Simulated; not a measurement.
# ReS: magnetic order and moments

Aim, for ReS: relax the cell, then find which magnetic order is lowest, then follow the energy without spin against volume.

Method: DFT r2SCAN, scalar-relativistic, plane waves, PAW.

## (1) The structure to begin with

The structure is cubic, space group Pm-3m (No. 221). Conventional cell: a = 2.911 Å, b = 2.911 Å, c = 2.911 Å, α = 90.00°, β = 90.00°, γ = 90.00°. Re (site symmetry m-3m) is surrounded by 8 S at 2.52 Å. Around S (site symmetry m-3m) lie 8 Re at 2.52 Å.

Coordinates:

```cif
data_structure
_symmetry_space_group_name_H-M 'P 1'
_symmetry_Int_Tables_number 1
_cell_length_a 2.9109
_cell_length_b 2.9109
_cell_length_c 2.9109
_cell_angle_alpha 90.000
_cell_angle_beta 90.000
_cell_angle_gamma 90.000
_cell_volume 24.67
loop_
_atom_site_label
_atom_site_type_symbol
_atom_site_fract_x
_atom_site_fract_y
_atom_site_fract_z
_atom_site_occupancy
Re1 Re 0.00000 0.00000 0.00000 1
S1 S 0.50000 0.50000 0.50000 1
```

This is a hypothetical structure, made by putting the elements on a prototype's sites.

## (2) A first look at the start

input.yaml reads:

```yaml
crystal:
  lattice:
    - [2.9109103172, 0.0, 0.0]
    - [0.0, 2.9109103172, 0.0]
    - [0.0, 0.0, 2.9109103172]
  atoms:
    - { symbol: Re, position: [0.0, 0.0, 0.0], spin: 2.0 }
    - { symbol: S, position: [0.5, 0.5, 0.5] }
basis:
  ecutwfc: 500
kpoints:
  mp_grid: { grid: [6, 6, 6] }
hamiltonian:
  xc: r2scan
scf:
  occupations: { method: gaussian, width: 0.1 }
  lower_state_search: "off"
output:
  forces: true
  stress: true
  eigenvalues: true
  populations: true
magnetization:
  spin_polarized: true
```

Command:

```sh
$ dft run input.yaml --threads 1 --pin off --max-ram 2560MiB --backend cpu --events-out ev --progress --plain --runs-dir out
```

The program printed (excerpt; [...] marks lines left out):

```text
[...]
this state was not tested for a lower state beside it, because the mixer in use, unlike msr1, does not test its closes by its own steps (another_mixer; see scf.mixing.algorithm and scf.lower_state_search)
SCF converged after 19 iterations
Magnetization: -0.0000 μB (10.5000 up, 10.5000 down)
Absolute magnetization: 0.0000 μB (∫|ρ↑−ρ↓|, with the PAW one-centre terms)
Spin contamination: 0.0000 ħ² per cell (⟨S²⟩ above its minimum at these occupations)
Per-site moments (μB) at R_I (Å): [(-9.289286333298755e-6, 1.0398804416687852), (-6.548115730326151e-7, 1.0398804416687852)]
Free energy (F): -11785.607980 eV
[...]
E sigma→0 (E₀):  -11785.604526 eV
[...]
--- Forces (eV/Å), atoms counted from 1 ---
  atom   1  Re    -0.00000000     0.00000000     0.00000000
  atom   2  S      0.00000000    -0.00000000    -0.00000000
[...]
--- Stress (GPa, compression-positive) ---
       15.058917       0.000000       0.000000
       -0.000000      15.058917       0.000000
        0.000000       0.000000      15.058917
  P = ⅓ Tr σ = 15.0589 GPa (150.589 kbar)
--- Band table (eV; the first three rows and the last of 40) ---
  k-point 0 ↑: bands = ["-59.9928", "-21.1907", "-21.1907", "-21.1907", "2.9206", "16.4594", "16.4594", "19.1767", "19.1767", "19.1767", "22.5063", "22.5063", "22.5063", "25.8724", "32.1891", "32.1891"]
[...]
--- Löwdin populations: 2 sites ---
  site symbol       q [e]    m [muB]
     0     Re     14.8356    -0.0000
     1      S      5.8415    -0.0000
  spilling = 0.015378 (of n_electrons = 21.000000)
```

Wall time 3.6 s (1 thread of Intel Xeon 6975P-C (Granite Rapids), shared host); peak memory 0.41 GiB.

Per atom:

```tsv
atom	Löwdin electrons
Re1	14.84
S2	5.84
```

The Löwdin counts miss 0.32 of the 21 electrons, which the atomic orbitals do not span, so they are no charges.

The probe gives pressure 15.1 GPa, largest force 0.00 eV/Å, gap on this mesh none (metal). With stress or forces this large, a rough relaxation on a coarse mesh goes ahead of the careful one.

## (3) A loose first relaxation

input.yaml reads:

```yaml
crystal:
  lattice:
    - [2.9109103172, 0.0, 0.0]
    - [0.0, 2.9109103172, 0.0]
    - [0.0, 0.0, 2.9109103172]
  atoms:
    - { symbol: Re, position: [0.0, 0.0, 0.0] }
    - { symbol: S, position: [0.5, 0.5, 0.5] }
basis:
  ecutwfc: 500
kpoints:
  mp_grid: { grid: [6, 6, 6] }
hamiltonian:
  xc: r2scan
scf:
  occupations: { method: gaussian, width: 0.1 }
output:
  forces: true
  stress: true
  eigenvalues: true
relax:
  adjacent_minimum: "off"
  f_tol: 0.05
  max_steps: 80
  cell: { stress_tol: 0.5 }
```

Command:

```sh
$ dft run input.yaml --threads 1 --pin off --max-ram 2560MiB --backend cpu --events-out ev --progress --plain --runs-dir out
```

The program printed:

```text
Warning: RAYON_NUM_THREADS=1 ignored (pool sized by the plan → 1); use --threads N
Engine: dft, x86_64-unknown-linux-gnu
Pseudopotentials: kind: paw
Pseudopotential: Re, paw, valence charge 15, recommended cutoff 500 eV (meta_gga), Re.paw
Pseudopotential: S, paw, valence charge 6, recommended cutoff 500 eV (meta_gga), S.paw
Functional definition: r2SCAN
  parameter k0 = 0.174
  parameter k1 = 0.065
  parameter a1 = 4.9479
  exchange = r2scan_x(k0 = k0, k1 = k1, a1 = a1)
  correlation = r2scan_c
Crystal: 2 atoms, lattice volume = 24.665 Å³
Basis set: ecut = 500 eV, 619 PW (Γ), exchange–correlation on 96×96×96 points (64 copies of the dense FFT grid, shifted against one another)
Bands: 15, of which v1, the nominal top of the filled ones, is band 11 counted from 1 (10 counted from 0)
Symmetry: 48 space group operations
Space group: Pm-3m (ITA 221), of the structure as read, at distance tolerance 2.9e-5 Å
k-points: 20 of 216
Non-local potential: Re, projectors of the file, l = 0: 3, l = 1: 2, l = 2: 2, l = 3: 1
Non-local potential: S, projectors of the file, l = 0: 2, l = 1: 2, l = 2: 2
PAW form: soft (Blöchl's): semilocal exchange-correlation on the pseudo side does not see the compensation charge
PAW frozen core: Re, regenerated for the run's functional (the file was generated under x = pbe(κ = 0.804, μ = 0.2195149727645171), c = pbe(β = 0.06672455060314922))
PAW frozen core: S, regenerated for the run's functional (the file was generated under x = pbe(κ = 0.804, μ = 0.2195149727645171), c = pbe(β = 0.06672455060314922))
PAW one-centre angular grid: Re, 590 points (default); XC on 160 Gauss nodes
PAW one-centre angular grid: S, 302 points (default); XC on 160 Gauss nodes
Initial density: superposition of atomic densities (neutral atoms: chi_scale 0, normalization atom), corrected by the library's trained network
Initial wavefunctions: pseudopotential atomic-orbital guess
Functional: x = r2scan, c = r2scan; τ floored in thin density (d = 2e-4 eV/Å³)
SCF iter   1: F=—  HF=-11785.513231 eV  |F-HF|=—  |Δ(HF+E_count)|=         —  Δρ=8.83e-3  dr2=8.61e-3  dr2_τ=7.88e-2  ethr=1.77e-3  ⟨swp⟩=5.5  Hψ=1732  notcnv=0
preconditioner: auto → none  [metal: Δε(μ)=0.040 eV  Ē_g=11.262 eV  σ=0.100 eV  W_gap=0.22  n_scr=6 (ndim 8)  ℏωp=27.0 eV  f_vac=0.000  D(μ)=1.74/eV (n_scr^D=18)  sad-step TF]
SCF iter   2: F=—  HF=-11785.604022 eV  |F-HF|=—  |Δ(HF+E_count)|=   9.08e-2  Δρ=6.03e-3  dr2=2.79e-3  dr2_τ=4.32e-4  ethr=4.10e-5  ⟨swp⟩=2.0  Hψ=674  notcnv=0  defer=6
SCF iter   3: F=—  HF=-11785.607617 eV  |F-HF|=—  |Δ(HF+E_count)|=   3.59e-3  Δρ=2.29e-3  dr2=6.96e-4  dr2_τ=9.13e-5  ethr=1.33e-5  ⟨swp⟩=2.0  Hψ=401  notcnv=0  defer=6
SCF iter   4: F=—  HF=-11785.607975 eV  |F-HF|=—  |Δ(HF+E_count)|=   3.58e-4  Δρ=4.69e-4  dr2=4.32e-5  dr2_τ=1.77e-5  ethr=3.31e-6  ⟨swp⟩=2.2  Hψ=481  notcnv=0  defer=6
SCF iter   5: F=—  HF=-11785.607977 eV  |F-HF|=—  |Δ(HF+E_count)|=   2.80e-6  Δρ=1.56e-4  dr2=6.06e-6  dr2_τ=5.00e-7  ethr=2.06e-7  ⟨swp⟩=2.0  Hψ=482  notcnv=0  defer=6
SCF iter   6: F=—  HF=-11785.607980 eV  |F-HF|=—  |Δ(HF+E_count)|=   2.49e-6  Δρ=3.74e-5  dr2=3.00e-7  dr2_τ=1.53e-8  ethr=2.88e-8  ⟨swp⟩=2.0  Hψ=397  notcnv=0  defer=6
SCF iter   7: F=-11785.607980 eV  HF=-11785.607980 eV  |F-HF|=4.93e-9  |Δ(HF+E_count)|=   2.30e-7  Δρ=6.36e-6  dr2=6.94e-9  dr2_τ=5.07e-10  ethr=4.76e-10  ⟨swp⟩=5.9  Hψ=1305  notcnv=0
SCF 1 converged in 7 iterations: F = -11785.607980 eV  dr2 = 6.94e-9
relax step   1: F+E_penalty+E_count = -11785.60798021 eV  Δ(F+E_penalty+E_count) = +0.000e0 eV  max|allowed force component| = 3.977e-30 eV/Å  Δτ_max = 0.0000 Å  P = +15.058 GPa  Ω = 24.665 Å³  (7 SCF iters, dr2 threshold 1.00e-7 eV, accepted)
Crystal: 2 atoms, lattice volume = 26.250 Å³
Basis set: ecut = 500 eV, 691 PW (Γ), exchange–correlation on 96×96×96 points (64 copies of the dense FFT grid, shifted against one another)
Initial density: handed on by an earlier stage of this run
Initial wavefunctions: those handed on with the density
iter 1 solved again at ethr=5.34e-5 eV; its pass at ethr=3.10e-3 eV (dr2=1.12e-2 eV) is discarded
SCF iter   1: F=—  HF=-11785.538221 eV  |F-HF|=—  |Δ(HF+E_count)|=         —  Δρ=5.07e-3  dr2=1.10e-2  dr2_τ=1.35e-1  ethr=5.34e-5  ⟨swp⟩=1.1  Hψ=1877  notcnv=0
preconditioner: auto → none  [metal: Δε(μ)=0.032 eV  Ē_g=10.637 eV  σ=0.100 eV  W_gap=0.18  n_scr=6 (ndim 8)  ℏωp=26.1 eV  f_vac=0.000  D(μ)=1.80/eV (n_scr^D=18)]
SCF iter   2: F=—  HF=-11785.663356 eV  |F-HF|=—  |Δ(HF+E_count)|=   1.25e-1  Δρ=5.29e-3  dr2=1.22e-2  dr2_τ=1.63e-3  ethr=5.26e-5  ⟨swp⟩=2.0  Hψ=578  notcnv=0
SCF iter   3: F=—  HF=-11785.660670 eV  |F-HF|=—  |Δ(HF+E_count)|=   2.69e-3  Δρ=1.76e-3  dr2=5.93e-4  dr2_τ=3.84e-5  ethr=5.26e-5  ⟨swp⟩=2.0  Hψ=393  notcnv=0
SCF iter   4: F=—  HF=-11785.660892 eV  |F-HF|=—  |Δ(HF+E_count)|=   2.22e-4  Δρ=5.93e-4  dr2=4.35e-5  dr2_τ=1.35e-5  ethr=2.82e-6  ⟨swp⟩=2.0  Hψ=399  notcnv=0
SCF iter   5: F=—  HF=-11785.660966 eV  |F-HF|=—  |Δ(HF+E_count)|=   7.40e-5  Δρ=3.59e-4  dr2=4.51e-5  dr2_τ=1.75e-6  ethr=2.07e-7  ⟨swp⟩=2.0  Hψ=427  notcnv=0
SCF iter   6: F=—  HF=-11785.660955 eV  |F-HF|=—  |Δ(HF+E_count)|=   1.08e-5  Δρ=1.36e-4  dr2=6.25e-6  dr2_τ=1.70e-7  ethr=2.07e-7  ⟨swp⟩=1.9  Hψ=374  notcnv=0
SCF iter   7: F=—  HF=-11785.660954 eV  |F-HF|=—  |Δ(HF+E_count)|=   1.06e-6  Δρ=5.69e-5  dr2=1.06e-6  dr2_τ=3.31e-8  ethr=2.97e-8  ⟨swp⟩=1.6  Hψ=355  notcnv=0
SCF iter   8: F=-11785.660954 eV  HF=-11785.660954 eV  |F-HF|=4.18e-8  |Δ(HF+E_count)|=   1.63e-7  Δρ=1.56e-5  dr2=7.67e-8  dr2_τ=2.48e-9  ethr=9.52e-10  ⟨swp⟩=2.9  Hψ=1085  notcnv=0
SCF 2 converged in 8 iterations: F = -11785.660954 eV  dr2 = 7.67e-8
relax step   2: F+E_penalty+E_count = -11785.66095384 eV  Δ(F+E_penalty+E_count) = -5.297e-2 eV  max|allowed force component| = 4.109e-31 eV/Å  Δτ_max = 0.0000 Å  P = -3.244 GPa  Ω = 26.250 Å³  energy of the carried Pulay correction = -3.794e-4 eV  (8 SCF iters, dr2 threshold 2.00e-7 eV, accepted)
Crystal: 2 atoms, lattice volume = 25.954 Å³
iter 1 solved again at ethr=1.32e-6 eV; its pass at ethr=3.10e-3 eV (dr2=2.76e-4 eV) is discarded
SCF iter   1: F=—  HF=-11785.660504 eV  |F-HF|=—  |Δ(HF+E_count)|=         —  Δρ=8.04e-4  dr2=2.77e-4  dr2_τ=4.22e-3  ethr=1.32e-6  ⟨swp⟩=2.0  Hψ=1868  notcnv=0
preconditioner: auto → none  [metal: Δε(μ)=0.068 eV  Ē_g=10.771 eV  σ=0.100 eV  W_gap=0.36  n_scr=6 (ndim 8)  ℏωp=26.3 eV  f_vac=0.000  D(μ)=1.76/eV (n_scr^D=18)]
SCF iter   2: F=—  HF=-11785.664351 eV  |F-HF|=—  |Δ(HF+E_count)|=   3.85e-3  Δρ=8.40e-4  dr2=2.94e-4  dr2_τ=4.41e-5  ethr=1.32e-6  ⟨swp⟩=2.0  Hψ=491  notcnv=0
SCF iter   3: F=—  HF=-11785.664287 eV  |F-HF|=—  |Δ(HF+E_count)|=   6.39e-5  Δρ=2.89e-4  dr2=1.41e-5  dr2_τ=7.46e-7  ethr=1.32e-6  ⟨swp⟩=2.2  Hψ=370  notcnv=0
SCF iter   4: F=—  HF=-11785.664298 eV  |F-HF|=—  |Δ(HF+E_count)|=   1.17e-5  Δρ=8.78e-5  dr2=1.36e-6  dr2_τ=5.05e-7  ethr=6.71e-8  ⟨swp⟩=2.0  Hψ=417  notcnv=0
SCF iter   5: F=—  HF=-11785.664299 eV  |F-HF|=—  |Δ(HF+E_count)|=   7.47e-7  Δρ=6.72e-5  dr2=1.57e-6  dr2_τ=6.95e-8  ethr=6.50e-9  ⟨swp⟩=2.0  Hψ=429  notcnv=0
SCF iter   6: F=-11785.664299 eV  HF=-11785.664299 eV  |F-HF|=7.67e-8  |Δ(HF+E_count)|=   2.71e-7  Δρ=2.27e-5  dr2=1.55e-7  dr2_τ=7.56e-9  ethr=9.52e-10  ⟨swp⟩=2.9  Hψ=1127  notcnv=0
SCF 3 converged in 6 iterations: F = -11785.664299 eV  dr2 = 1.55e-7
relax step   3: F+E_penalty+E_count = -11785.66429877 eV  Δ(F+E_penalty+E_count) = -3.345e-3 eV  max|allowed force component| = 1.183e-30 eV/Å  Δτ_max = 0.0000 Å  P = -0.278 GPa  Ω = 25.954 Å³  energy of the carried Pulay correction = -3.104e-4 eV  (6 SCF iters, dr2 threshold 2.00e-7 eV, accepted)
Initial wavefunctions: pseudopotential atomic-orbital guess (no wavefunctions were taken with the density)
iter 1 solved again at ethr=6.10e-8 eV; its pass at ethr=3.10e-3 eV (dr2=1.28e-5 eV) is discarded
SCF iter   1: F=—  HF=-11785.664663 eV  |F-HF|=—  |Δ(HF+E_count)|=         —  Δρ=1.02e-4  dr2=4.66e-7  dr2_τ=3.70e-6  ethr=6.10e-8  ⟨swp⟩=3.0  Hψ=2531  notcnv=0
preconditioner: auto → none  [metal: Δε(μ)=0.067 eV  Ē_g=10.767 eV  σ=0.100 eV  W_gap=0.35  n_scr=6 (ndim 8)  ℏωp=26.3 eV  f_vac=0.000  D(μ)=1.76/eV (n_scr^D=18)]
SCF iter   2: F=—  HF=-11785.664663 eV  |F-HF|=—  |Δ(HF+E_count)|=   5.70e-7  Δρ=4.92e-5  dr2=1.04e-7  dr2_τ=7.71e-8  ethr=2.22e-9  ⟨swp⟩=2.5  Hψ=494  notcnv=0
SCF iter   3: F=—  HF=-11785.664664 eV  |F-HF|=—  |Δ(HF+E_count)|=   1.29e-7  Δρ=2.29e-5  dr2=5.90e-8  dr2_τ=3.48e-8  ethr=4.94e-10  ⟨swp⟩=2.0  Hψ=496  notcnv=0
SCF iter   4: F=-11785.664664 eV  HF=-11785.664664 eV  |F-HF|=1.99e-9  |Δ(HF+E_count)|=   1.94e-8  Δρ=4.60e-6  dr2=9.54e-10  dr2_τ=8.68e-10  ethr=9.52e-12  ⟨swp⟩=3.5  Hψ=1215  notcnv=0
SCF 4 converged in 4 iterations: F = -11785.664664 eV  dr2 = 9.54e-10
relax step   4: F+E_penalty+E_count = -11785.66466359 eV  Δ(F+E_penalty+E_count) = -3.648e-4 eV  max|allowed force component| = 1.709e-30 eV/Å  Δτ_max = 0.0000 Å  P = -0.266 GPa  Ω = 25.954 Å³  stress off target by 2.66e-1 GPa  SCF on the basis re-selected at this cell (its energy is not comparable with the rows above)  (4 SCF iters)
basis re-selected at this cell: Δ(F+E_penalty+E_count) = -3.648e-4 eV, ΔP = +0.012 GPa vs the last step (what re-selecting the basis moved, of the pressure what is left beyond the Pulay correction that the steps carried, after the strain that the cell walked since its last selection, with what the two solves' SCF thresholds leave and, on support functions, any second-order correction that the steps lacked; it is no measure of the basis error at this ecutwfc). This SCF's stress stands 2.66e-1 GPa from its target on what of the cell is left free (relax.cell.stress_tol is 5.00e-1 GPa) and its largest allowed force component is 1.71e-30 eV/Å (relax.f_tol is 5.00e-2 eV/Å): within both
SCF converged after 4 iterations
Free energy (F): -11785.664664 eV
Harris-Foulkes:  -11785.664664 eV  (|F-HF|=1.99e-9)
Internal energy: -11785.655869 eV  (E = F + TS)
E sigma→0 (E₀):  -11785.660266 eV
Entropy (-TS):   -0.008794 eV (-4.397 meV/atom)
Fermi energy:    21.245243 eV
--- Per-component energies (eV) ---
  E_band       = -69.793556
  E_kinetic    = 654.232165
  E_local      = -935.153010  (includes V_loc(G=0)·N_el)
  E_nonlocal   = 79.902997
  E_hartree    = 346.676853
  E_xc         = -479.473540
  E_vxc        = -437.029484  (∫ρ·V_xc dr)
  E_paw        = -9299.451930  (= ΣΔE_a)
  E_vpaw       = -147.464375  (= ΣTr[D̂ρ^β])
  E_aug_tail   = -0.000035  (compensation charges beyond the density's cutoff)
  E_vtau       = 22.364143  (kinetic-family band-sum trace: ∫τ·v_τ [+ j·A + Jᵃ·Aᵃ] dr)
  E_ewald      = -2151.808732
  E_core_change = -0.580637  (= ΣΔE_core)
  E_smearing   = -0.008794  (= −TS)
  E_closure    = -0.000000  (closes the sum)
  Σ components = -11785.664664   (vs F -11785.664664, Δ=0.00e0)
--- Forces (eV/Å), atoms counted from 1 ---
  atom   1  Re     0.00000000     0.00000000     0.00000000
  atom   2  S     -0.00000000     0.00000000    -0.00000000
  max |Σ_I F_I| component: 2.10e-30 eV/Å
--- Stress (GPa, compression-positive) ---
       -0.265696       0.000000       0.000000
       -0.000000      -0.265696      -0.000000
        0.000000      -0.000000      -0.265696
  P = ⅓ Tr σ = -0.2657 GPa (-2.657 kbar)
--- Band table (eV; the first three rows and the last of 20) ---
  k-point 0: bands = ["-61.2983", "-22.4921", "-22.4921", "-22.4921", "2.1527", "15.5788", "15.5788", "17.9358", "17.9358", "17.9358", "21.1959", "21.1959", "21.1959", "23.9245", "30.7819"]
  k-point 1: bands = ["-61.2939", "-22.5891", "-22.4834", "-22.4834", "2.6250", "14.1346", "15.8387", "17.1561", "17.1561", "18.3909", "21.3404", "22.2049", "22.2049", "25.5146", "29.1944"]
  k-point 2: bands = ["-61.2852", "-22.7789", "-22.4659", "-22.4659", "3.8360", "11.2628", "16.1128", "16.1128", "16.4464", "20.8005", "21.6510", "24.0679", "24.0679", "26.7916", "27.1034"]
  k-point 19: bands = ["-61.2472", "-22.7671", "-22.7671", "-22.7671", "7.4388", "11.3528", "11.3528", "11.3528", "23.2775", "23.2775", "23.2775", "23.7045", "23.7045", "26.2538", "26.2538"]
--- Relaxed structure (3 steps of the walk, 3 accepted, 1 SCFs on fresh bases) ---
  F+E_penalty+E_count = -11785.66466359 eV   max|allowed force component| = 1.709e-30 eV/Å   (the final SCF, on the basis selected at the relaxed cell)
  cell:  # Å, volume = 25.9545 Å³
    - [2.9607657454838487, 1.283953296258157e-33, -1.2839532962581574e-34]
    - [1.283953296258157e-33, 2.9607657454838487, 2.5679065925163143e-34]
    - [-6.419766481290785e-34, 2.5679065925163143e-34, 2.9607657454838487]
  atoms:
    - { symbol: Re, position: [-3.1340838029974514e-49, -1.378384633528089e-36, 1.1752814261240443e-49] }
    - { symbol: S, position: [0.49999999999999994, 0.49999999999999994, 0.49999999999999994] }
```

Run time: 3.7 s. Hardware: 1 thread of Intel Xeon 6975P-C (Granite Rapids), shared host; peak memory 0.41 GiB.

Step by step:

| step | energy from step 1 (eV/cell) | largest force component (eV/Å) | pressure (GPa) | volume (Å³) |
| --- | --- | --- | --- | --- |
| 1 | 0.0000 | 0.0000 | 15.06 | 24.67 |
| 2 | -0.0530 | 0.0000 | -3.24 | 26.25 |
| 3 | -0.0563 | 0.0000 | -0.28 | 25.95 |
| 4 | -0.0567 | 0.0000 | -0.27 | 25.95 |

Step 1 is the start. Step 4 repeats the geometry before it on a plane-wave basis chosen anew for that cell, so its energy need not be comparable with the rows above.

|  | before | after | change |
| --- | --- | --- | --- |
| a (Å) | 2.911 | 2.961 | +1.7 % |
| b (Å) | 2.911 | 2.961 | +1.7 % |
| c (Å) | 2.911 | 2.961 | +1.7 % |
| volume (Å³/atom) | 12.33 | 12.98 | +5.2 % |
| shortest distance (Å) | 2.521 | 2.564 | +1.7 % |
| space group (0.01 Å) | Pm-3m | Pm-3m | same |

The run keeps the 48 symmetry operations of the start, so it could not have lowered the symmetry.

## (4) The relaxation

input.yaml reads:

```yaml
crystal:
  lattice:
    - [2.9607657455, 0.0, 0.0]
    - [0.0, 2.9607657455, 0.0]
    - [0.0, 0.0, 2.9607657455]
  atoms:
    - { symbol: Re, position: [0.0, 0.0, 0.0] }
    - { symbol: S, position: [0.5, 0.5, 0.5] }
basis:
  ecutwfc: 500
kpoints:
  mp_grid: { grid: [14, 14, 14] }
hamiltonian:
  xc: r2scan
scf:
  occupations: { method: gaussian, width: 0.1 }
output:
  forces: true
  stress: true
  eigenvalues: true
relax:
  adjacent_minimum: "off"
  f_tol: 0.01
  max_steps: 80
  cell: { stress_tol: 0.05 }
```

Command:

```sh
$ dft run input.yaml --threads 1 --pin off --max-ram 2560MiB --backend cpu --events-out ev --progress --plain --runs-dir out
```

The program printed (excerpt; [...] marks lines left out):

```text
Warning: RAYON_NUM_THREADS=1 ignored (pool sized by the plan → 1); use --threads N
[...]
[... 4 set-up lines as earlier in the session ...]
[...]
Crystal: 2 atoms, lattice volume = 25.954 Å³
[...]
--- Relaxed structure (2 steps of the walk, 2 accepted, 1 SCFs on fresh bases) ---
  F+E_penalty+E_count = -11785.66596574 eV   max|allowed force component| = 4.602e-31 eV/Å   (the final SCF, on the basis selected at the relaxed cell)
  cell:  # Å, volume = 25.9438 Å³
    - [2.9603593169260036, 2.5679065925163143e-34, 0.0]
    - [2.5679065925163143e-34, 2.9603593169260036, 0.0]
    - [0.0, 0.0, 2.9603593169260036]
  atoms:
    - { symbol: Re, position: [-1.8527775499209417e-38, -2.513455854232436e-88, 7.940475213946895e-39] }
    - { symbol: S, position: [0.5, 0.5, 0.5] }
```

It took 8.7 s on 1 thread of Intel Xeon 6975P-C (Granite Rapids), shared host; peak memory 0.48 GiB.

The steps of the relaxation:

| step | energy from step 1 (eV/cell) | largest force component (eV/Å) | pressure (GPa) | volume (Å³) |
| --- | --- | --- | --- | --- |
| 1 | 0.0000 | 0.0000 | -0.08 | 25.95 |
| 2 | 0.0000 | 0.0000 | 0.03 | 25.94 |
| 3 | 0.0000 | 0.0000 | 0.03 | 25.94 |

Step 1 is the start. Step 3 repeats the geometry before it on a plane-wave basis chosen anew for that cell, so its energy need not be comparable with the rows above.

|  | before | after | change |
| --- | --- | --- | --- |
| a (Å) | 2.961 | 2.960 | 0.0 % |
| b (Å) | 2.961 | 2.960 | 0.0 % |
| c (Å) | 2.961 | 2.960 | 0.0 % |
| volume (Å³/atom) | 12.98 | 12.97 | 0.0 % |
| shortest distance (Å) | 2.564 | 2.564 | 0.0 % |
| space group (0.01 Å) | Pm-3m | Pm-3m | same |

Forces and stress were held to the start's 48 operations: a distortion of lower symmetry was not tested.

## (5) Start: large parallel starting moments

input.yaml reads:

```yaml
crystal:
  lattice:
    - [2.9603593169, 0.0, 0.0]
    - [0.0, 2.9603593169, 0.0]
    - [0.0, 0.0, 2.9603593169]
  atoms:
    - { symbol: Re, position: [0.0, 0.0, 0.0], spin: 3.5 }
    - { symbol: S, position: [0.5, 0.5, 0.5] }
basis:
  ecutwfc: 500
kpoints:
  mp_grid: { grid: [14, 14, 14] }
hamiltonian:
  xc: r2scan
scf:
  occupations: { method: gaussian, width: 0.1 }
output:
  forces: true
  stress: true
  eigenvalues: true
  populations: true
magnetization:
  spin_polarized: true
```

Command:

```sh
$ dft run input.yaml --threads 1 --pin off --max-ram 2560MiB --backend cpu --events-out ev --progress --plain --runs-dir out
```

The program printed (excerpt; [...] marks lines left out):

```text
Warning: RAYON_NUM_THREADS=1 ignored (pool sized by the plan → 1); use --threads N
[...]
[... 4 set-up lines as earlier in the session ...]
[...]
Crystal: 2 atoms, lattice volume = 25.944 Å³
Basis set: ecut = 500 eV, 691 PW (Γ), exchange–correlation on 96×96×96 points (64 copies of the dense FFT grid, shifted against one another)
[...]
WARN: the starting moments were not kept: the SCF closed with an absolute magnetisation of 9.8e-6 μB, where they sum to 3.5 μB in size (1 site). That is at most 0.1 of that sum. Measured as dr2_m measures the in/out step, that magnetisation stands 2.0e-11 eV from none, at or under the [...]
--- Stress (GPa, compression-positive) ---
        0.033083       0.000000       0.000000
        0.000000       0.033083       0.000000
        0.000000       0.000000       0.033083
  P = ⅓ Tr σ = 0.0331 GPa (0.331 kbar)
--- Band table (eV; the first three rows and the last of 240) ---
  k-point 0 ↑: bands = ["-61.3251", "-22.5165", "-22.5165", "-22.5165", "2.1779", "15.5802", "15.5802", "17.9695", "17.9695", "17.9695", "21.1732", "21.1732", "21.1732", "23.9411", "30.8075", "30.8075", "38.2197"]
[...]
--- Löwdin populations: 2 sites ---
  site symbol       q [e]    m [muB]
     0     Re     14.7825     0.0000
     1      S      5.9020    -0.0000
  spilling = 0.015024 (of n_electrons = 21.000000)
```

It took 12 s on 1 thread of Intel Xeon 6975P-C (Granite Rapids), shared host; peak memory 0.5 GiB.

Result: -5892.8315 eV/atom at zero smearing, pressure 0.03 GPa and no gap on the mesh. The moments have vanished. The log warns that the starting moments were lost; that the state wasn't tested for a lower one.

(Continued in part 2 of 2.)
